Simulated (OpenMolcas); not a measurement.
**B, step by step**

Wanted: a series of 9 runs (ROHF/6-31G*, CASSCF(3,4)/6-31G*, CASPT2(3,4)/6-31G*, CASPT2[IPEA 0](3,4)/6-31G*, SC-NEVPT2(3,4)/6-31G*, PC-NEVPT2(3,4)/6-31G*, MC-PDFT[tPBE](3,4)/6-31G*, MC-PDFT[ftPBE](3,4)/6-31G*, and more) of B. 

Program for the calculation: OpenMolcas 26.06.

106 further runs of the same task are left out: 106 set aside as unsound or not needed.

## 1. A single-point energy at ROHF/6-31G(d) (spherical functions) (run 1)

Contents of step1.inp:

```
&gateway
baslib=$CurrDir
basisset
B.6-31Gs....
B1 0.000000 0.000000 0.000000 angstrom
End of Basis
&seward
&scf
uhf
spin=2
prorbitals=1 1
&rasscf
fileorb=$Project.UnaOrb
spin=2
nactel=1 0 0
inactive=2
ras2=1
outorbitals=Canonical
orblisting=Nothing
```

The basis set 6-31G* is read from a file made from the Basis Set Exchange's data (not shown).

Run with:

```sh
$ export MOLCAS_MEM=1860
$ pymolcas step1.inp > step1.log
```

Output:

```text
--- Start Module: gateway ---
[...]
--- Stop Module: gateway /rc=_RC_ALL_IS_WELL_ ---
[...]
      Basis functions           14
[...]
--- Start Module: scf ---
[...]
       Convergence after   7 Iterations
[...]
::    Total SCF energy                                -24.5219719297
[...]
      Total spin, S                                     0.5018903055
[...]
--- Stop Module: scf /rc=_RC_ALL_IS_WELL_ ---
[...]
--- Start Module: rasscf ---
[...]
      Number of active orbitals                  1
[...]
      Spin quantum number                      0.5
[...]
      Active orbitals                            1
[...]
      Number of CSFs                             1
[...]
      Number of root(s) required                 1
[...]
      Convergence after  7 iterations
[...]
      printout of CI-coefficients larger than  0.05 for root  1
      energy=     -24.519364
      conf/sym  1     Coeff  Weight
             1  u   1.00000 1.00000
      Natural orbitals and occupation numbers for root  1
      sym 1:   1.000000
      ************************************************************************************************************************
      *                                                    Final results                                                     *
[...]
::    RASSCF root number  1 Total energy:    -24.51936373
[...]
      Total electronic charge=    5.000000
      Total            charge=   -0.000000
[...]
      Dipole Moment (debye):
      Origin of the operator (angstrom)=    0.0000    0.0000    0.0000
                   X= -1.1198E-17               Y=  1.1900E-16               Z= -1.6864E-16           Total=  2.0670E-16
      Quadrupole Moment (debye*angstrom):
[...]
--- Stop Module: rasscf /rc=_RC_ALL_IS_WELL_ ---
[...]
```

It took 3.9 s on 1 thread of AMD EPYC 7R43 (Zen 3), shared host; peak memory 0.37 GiB.

## 2. The B atom: a single-point energy at CASSCF(3,4)/6-31G(d) (spherical functions) (run 2)

Contents of step2.inp:

```
&GATEWAY
  BasLib
  $CurrDir
  BasisSet
  B.6-31Gs....
  B1 0.000000 0.000000 0.000000 angstrom
  End of Basis

&SEWARD

&RASSCF
  FileOrb
  $CurrDir/step1.RasOrb
  Spin
  2
  Nactel
  3 0 0
  Inactive
  1
  Ras2
  4
  OrbListing
  Nothing
```

The basis set 6-31G* is read from a file made from the Basis Set Exchange's data (not shown).

Run the same way, it converges to -24.55394 Eh (log not shown).

## 3. The B atom: the energy at CASPT2(3,4)/6-31G(d) (spherical functions) (run 3)

Contents of step3.inp:

```
&GATEWAY
  BasLib=$CurrDir
  BasisSet
  B.6-31Gs....
  B1 0.000000 0.000000 0.000000 angstrom
  End of Basis

&SEWARD

&RASSCF
  FileOrb=$CurrDir/step2.RasOrb
  Spin=2
  Nactel=3 0 0
  Inactive=1
  Ras2=4
  OrbListing=Nothing

&CASPT2
  IPEA=0.25
  Imaginary=0.1
  Frozen=1
```

The basis set 6-31G* is read from a file made from the Basis Set Exchange's data (not shown).

Run the same way, it converges to -24.57315 Eh (log not shown).

Runs 4 to 8 aren't shown in full; the table further down has their settings and results.

## 4. The B atom: a single-point energy at MRCI(3,4)/6-31G(d) (spherical functions) (run 9)

Contents of step9.input:

```
>>> EXPORT MOLCAS_PRINT=2

&GATEWAY
 BasLib = $CurrDir
 BasisSet
 B.6-31Gs....
 B1 0.000000 0.000000 0.000000 angstrom
 End of Basis

&SEWARD

&RASSCF
 FileOrb = $CurrDir/step2.RasOrb
 Spin = 2
 Nactel = 3 0 0
 Inactive = 1
 Ras2 = 4
 OrbListing = Nothing

&MOTRA
 LumOrb
 Frozen = 1

&GUGA
 Electrons = 3
 Spin = 2
 Inactive = 0
 Active = 4
 CIAll = 1

&MRCI
 SDCI
```

The basis set 6-31G* is read from a file made from the Basis Set Exchange's data (not shown).

Run the same way, it converges to -24.57951 Eh (log not shown).

## 5. The series

```tsv
run	level	active rule	inactive	energy (Eh)	dipole moment (D) of the reference	wall time
1	ROHF/6-31G* (spherical functions)	–	–	-24.519364	0.00	3.9 s
2	CASSCF(3,4)/6-31G* (spherical functions)	full valence	1	-24.553942	0.00	2.8 s
3	CASPT2(3,4)/6-31G* (spherical functions)	full valence	1	-24.573151	0.00	2.9 s
4	CASPT2[IPEA 0](3,4)/6-31G* (spherical functions)	full valence	1	-24.575345	0.00	2.9 s
5	SC-NEVPT2(3,4)/6-31G* (spherical functions)	full valence	1	-24.573157	0.00	2.9 s
6	PC-NEVPT2(3,4)/6-31G* (spherical functions)	full valence	1	-24.573186	0.00	2.9 s
7	MC-PDFT[tPBE](3,4)/6-31G* (spherical functions)	full valence	1	-24.603557	0.00	2.9 s
8	MC-PDFT[ftPBE](3,4)/6-31G* (spherical functions)	full valence	1	-24.613388	0.00	3.3 s
9	MRCI(3,4)/6-31G* (spherical functions)	full valence	1	-24.579511	0.00	2.8 s
```

## 6. Summary of results

```
                                     quantity         value
                  B atom, run 9: total energy  -24.57951 Eh
B atom, run 9: dipole moment (CASSCF density)        0.00 D
```

Below the ROHF energy at the same shape and in the same basis (6-31G*): CASSCF(3,4) -34.6 mEh; CASPT2(3,4) -53.8 mEh; CASPT2[IPEA 0](3,4) -56.0 mEh; SC-NEVPT2(3,4) -53.8 mEh; PC-NEVPT2(3,4) -53.8 mEh; MRCI(3,4) -60.1 mEh. Active-space methods hold only the correlation inside their space unless a perturbation or CI step follows. All runs together took 27 s, the longest 3.9 s.
